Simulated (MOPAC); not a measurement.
# CH2FNO2Si (SMILES O=C1N[Si]1(O)F): PM7-

Aim: the vertical ionisation energy of CH2FNO2Si at PM7-, from 2 runs. 

Program for the calculation: MOPAC 23.2.5.

8 further runs of the same task are left out: 8 set aside as unsound or not needed.

### 1 The structure to begin with

CH2FNO2Si has 8 atoms, charge 0, and is taken as a singlet. SMILES: `O=C1N[Si]1(O)F`. Geometry: optimised at PM7-. This is one conformer, not always the lowest.

Bond lengths: O1–C2 1.189 Å, C2–N3 1.368 Å, C2–Si4 1.874 Å, N3–Si4 1.780 Å, Si4–O5 1.547 Å, Si4–F6 1.554 Å, N3–H7 1.003 Å, O5–H8 0.963 Å. Some angles: O1–C2–N3 140.2°, O1–C2–Si4 155.2°, N3–C2–Si4 64.4°, C2–N3–Si4 71.7°, C2–Si4–N3 43.9°, C2–Si4–O5 132.5°, C2–Si4–F6 116.7°, N3–Si4–O5 122.5°, N3–Si4–F6 119.8°, O5–Si4–F6 107.9°.

### 2 The harmonic vibrations at PM7-

Contents of run.mop:

```
THERMO(298,398,100) SINGLET FORCE PM7- AUX(PRECISION=6) THREADS=1
CH2FNO2Si
O=C1N[Si]1(O)F
O 1.899794 1 1.177095 1 0.998603 1
C 0.989007 1 0.492860 1 0.658532 1
N 0.662817 1 -0.827837 1 0.515047 1
Si -0.696164 1 0.151087 1 -0.086210 1
O -1.196014 1 0.068762 1 -1.548343 1
F -1.928056 1 0.404691 1 0.825838 1
H 0.908886 1 -1.669201 1 1.002256 1
H -0.751189 1 0.208627 1 -2.391135 1
```

Command:

```bash
$ mopac run.mop
```

run.out:

```text
MOPAC v23.2.5
PM7- CALCULATION RESULTS
[...]
           Empirical Formula: C H2 N O2 Si F  =     8 atoms
      MOLECULAR POINT GROUP   :   C1
[...]
 DIPOLE           X         Y         Z       TOTAL
 POINT-CHG.     0.037     1.514    -1.845     2.387
 HYBRID         1.374     0.265     0.323     1.436
 SUM            1.411     1.779    -1.523     2.734
          GRADIENT NORM =   0.00766
[...]
          ZERO POINT ENERGY      22.902 KCAL/MOL
[...]
 FREQUENCY           118.99         Si4 -- O 5         +24.0% (176.0%)      1.1%
[...]
 FREQUENCY           163.59         O 5 -- H 8         +25.0% (121.9%)      1.5%
[...]
 FREQUENCY          1231.35         C 2 -- N 3         +34.3% ( 82.1%)     79.8%
[...]
 FREQUENCY          1974.46         O 1 -- C 2         +47.2% ( 96.2%)     99.4%
[...]
 FREQUENCY          2708.94         O 5 -- H 8         +97.9% ( 99.2%)     98.6%
[...]
 FREQUENCY          2744.77         N 3 -- H 7         +96.4% ( 99.2%)     99.8%
[...]
   TEMP. (K)   PARTITION FUNCTION   H.O.F.    ENTHALPY  HEAT CAPACITY ENTROPY
                                   KCAL/MOL   CAL/MOLE    CAL/K/MOL  CAL/K/MOL
 298.00  VIB.     0.2169D+02                  2597.1185    17.3022    14.8292
         ROT.     0.1813D+06                   888.2803     2.9808    27.0418
         INT.     0.3932D+07                  3485.3988    20.2830    41.8710
         TRA.     0.1072D+28                  1480.4672     4.9680    39.9207
         TOT.                     -195.903    4965.8660    25.2510    81.7916
 298.00  VIB.     0.2169D+02                  2597.1185    17.3022    14.8292
         ROT.     0.1813D+06                   888.2803     2.9808    27.0418
[...]
           FORCE CONSTANT IN CARTESIAN COORDINATES (Millidynes/A)
    ATOM   CHEMICAL       X               Y               Z
   NUMBER   SYMBOL  FORCE CONSTANT  FORCE CONSTANT  FORCE CONSTANT
      1       O       14.554966        0.559753        0.331161
      2       C       18.738412        2.985292        1.289018
      3       N        5.757445        9.684975        1.033590
      4      Si        5.175967        5.661888        7.682122
      5       O        1.753566        0.675654        6.771792
      6       F        0.945804        1.465945        4.046803
      7       H        0.670643        3.572530        0.661569
      8       H        0.346780        0.092721        4.122857
[...]
 * JOB ENDED NORMALLY *
[...]
```

It took 0.18 s on 1 thread of Arm Neoverse V1, shared host.

### 3 The doublet cation: the energy at PM7-

Contents of input.mop:

```
PM7- DOUBLET CHARGE=1 DISP 1SCF THREADS=1 AUX(PRECISION=6)
PM7- energy

O      1.899794 +1     1.177095 +1     0.998603 +1
C      0.989007 +1     0.492860 +1     0.658532 +1
N      0.662817 +1    -0.827837 +1     0.515047 +1
Si    -0.696164 +1     0.151087 +1    -0.086210 +1
O     -1.196014 +1     0.068762 +1    -1.548343 +1
F     -1.928056 +1     0.404691 +1     0.825838 +1
H      0.908886 +1    -1.669201 +1     1.002256 +1
H     -0.751189 +1     0.208627 +1    -2.391135 +1
```

Command:

```bash
$ mopac input.mop
```

input.out:

```text
MOPAC v23.2.5
PM7- CALCULATION RESULTS
[...]
           Empirical Formula: C H2 N O2 Si F  =     8 atoms
      MOLECULAR POINT GROUP   :   C1
[...]
     SCF FIELD WAS ACHIEVED
[...]
                              SUM =         24.96663 KCAL/MOL = FINAL HEAT OF FORMATION
          TOTAL ENERGY            =      -1487.49899 EV
          ELECTRONIC ENERGY       =      -4147.05023 EV
          CORE-CORE REPULSION     =       2659.55124 EV
          COSMO AREA              =        116.52 SQUARE ANGSTROMS
          COSMO VOLUME            =        103.14 CUBIC ANGSTROMS
          IONIZATION POTENTIAL    =         16.757881 EV
          ALPHA SOMO LUMO (EV)    =        -16.758 -7.245
          BETA  SOMO LUMO (EV)    =        -16.942 -9.057
          NO. OF ALPHA ELECTRONS  =         17
          NO. OF BETA  ELECTRONS  =         16
          MOLECULAR WEIGHT        =        107.1162         POINT GROUP:  C1
[...]
                             CARTESIAN COORDINATES
   1    O        1.899794000     1.177095000     0.998603000
   2    C        0.989007000     0.492860000     0.658532000
   3    N        0.662817000    -0.827837000     0.515047000
   4   Si       -0.696164000     0.151087000    -0.086210000
   5    O       -1.196014000     0.068762000    -1.548343000
   6    F       -1.928056000     0.404691000     0.825838000
   7    H        0.908886000    -1.669201000     1.002256000
   8    H       -0.751189000     0.208627000    -2.391135000
           Empirical Formula: C H2 N O2 Si F  =     8 atoms
      MOLECULAR POINT GROUP   :   C1
[...]
              NET ATOMIC CHARGES AND DIPOLE CONTRIBUTIONS
  ATOM NO.   TYPE          CHARGE      No. of ELECS.   s-Pop       p-Pop       d-Pop
    1          O           0.070521        5.9295     1.88971     4.03977
    2          C           0.337164        3.6628     1.13275     2.53009
    3          N          -0.378526        5.3785     1.56145     3.81708
    4         Si           0.739655        3.2603     0.62963     2.23589     0.39482
    5          O          -0.430331        6.4303     1.66350     4.76683
    6          F          -0.141545        7.1415     1.92068     5.22087
    7          H           0.376659        0.6233     0.62334
    8          H           0.426403        0.5736     0.57360
 DIPOLE           X         Y         Z       TOTAL
 POINT-CHG.     3.514    -0.879    -1.099     3.785
 HYBRID        -0.033    -0.168     0.289     0.336
 SUM            3.481    -1.047    -0.810     3.724
[...]
                    (S**2)  =    0.775361
[...]
 * JOB ENDED NORMALLY *
[...]
```

Wall time 0.04 s (1 thread of Arm Neoverse V1, shared host).

### 4 Summary of results

At PM7-:

```
                                          quantity            value
                    run 2, PM7-: heat of formation  -195.9 kcal/mol
           run 2, PM7-: lowest harmonic wavenumber         119 cm⁻¹
          run 2, PM7-: highest harmonic wavenumber        2745 cm⁻¹
                    run 2, PM7-: zero-point energy      95.8 kJ/mol
                      doublet cation: total energy     -54.66458 Eh
        doublet cation: HOMO energy (over α and β)        -16.76 eV
        doublet cation: LUMO energy (over α and β)         -9.06 eV
                 doublet cation: heat of formation    25.0 kcal/mol
                              doublet cation: ⟨S²⟩            0.775
vertical ionisation energy (to the doublet cation)         9.578 eV
```

In words: The vertical ionisation energy comes to 9.58 eV (924 kJ/mol). All 18 modes (run 2, PM7-) are real, so the shape is a minimum at this level.
